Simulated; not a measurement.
# Al₂FHZn, SMILES [F][Al]1[AlH][Zn]1: a rigid scan of one bond length

With the program, Python API.

The cells in order, each with its output:

In [1]:
```python
import warnings

import dft as az
import numpy as np

warnings.simplefilter("ignore", az.DeckWarning)
```

In [2]:
```python
molecule = (
    az.Crystal.molecule()
    .atom("F", (-1.0802, -2.3433, 1.4355))
    .atom("Al", (-0.739, -0.8694, 0.4037))
    .atom("Al", (0.8557, 0.8635, -0.3616))
    .atom("Zn", (-1.3337, 0.769, -1.2209))
    .atom("H", (2.347, 1.5066, -0.298))
)
```

In [3]:
```python
symbols = [site.symbol for site in molecule.cartesian_sites]
start = np.array([site.position_ang for site in molecule.cartesian_sites])
axis = (start[4] - start[2]) / np.linalg.norm(start[4] - start[2])
moving = [4]
lengths, energies = [1.43, 1.495, 1.56, 1.625, 1.69, 1.755, 1.82, 1.918], []
for length in lengths:
    xyz = start.copy()
    xyz[moving] += (length - np.linalg.norm(start[4] - start[2])) * axis
    point = az.Crystal.molecule()
    for symbol, place in zip(symbols, xyz):
        point = point.atom(symbol, place.tolist())
    job = point.calculation().basis(gaussian="def2-SVP").functional("r2scan0")
    data = job.run().report
    energies.append(data["free_energy_ev"])
    print(f"r = {length:6.3f} A  E = {energies[-1]:.5f} eV  <S^2> = {abs(data['mean_field']['state']['spin_squared']):.3f}")
```
```text
r =  1.430 A  E = -64327.89967 eV  <S^2> = 0.000
r =  1.495 A  E = -64328.06317 eV  <S^2> = 0.000
r =  1.560 A  E = -64328.14540 eV  <S^2> = 0.000
r =  1.625 A  E = -64328.16467 eV  <S^2> = 0.000
r =  1.690 A  E = -64328.13561 eV  <S^2> = 0.000
r =  1.755 A  E = -64328.06982 eV  <S^2> = 0.000
r =  1.820 A  E = -64327.97647 eV  <S^2> = 0.000
r =  1.918 A  E = -64327.79909 eV  <S^2> = 0.000
```

In [4]:
```python
fit = np.polynomial.Polynomial.fit(lengths, np.array(energies) - min(energies), 4).convert()
roots = [r.real for r in fit.deriv().roots() if abs(r.imag) < 1e-9 and fit.deriv(2)(r.real) > 0]
r_e = min(roots, key=lambda r: abs(r - lengths[int(np.argmin(energies))]))
print(f"minimum of the fit at {r_e:.4f} A, force constant {fit.deriv(2)(r_e):.2f} eV/A^2")
```
```text
minimum of the fit at 1.6155 A, force constant 11.92 eV/A^2
```

What to keep in mind:
- Total energies depend on the basis set; only differences at equal settings carry meaning.
- The rest of the molecule is held rigid at a force-field or estimated start geometry, and the basis set is modest; single-reference methods fail as a bond breaks.
- The orbitals are restricted, so S² is zero by construction.
- Run time: 71 s on 1 thread of Arm Neoverse V1, on a shared host, peak memory 0.27 GiB.
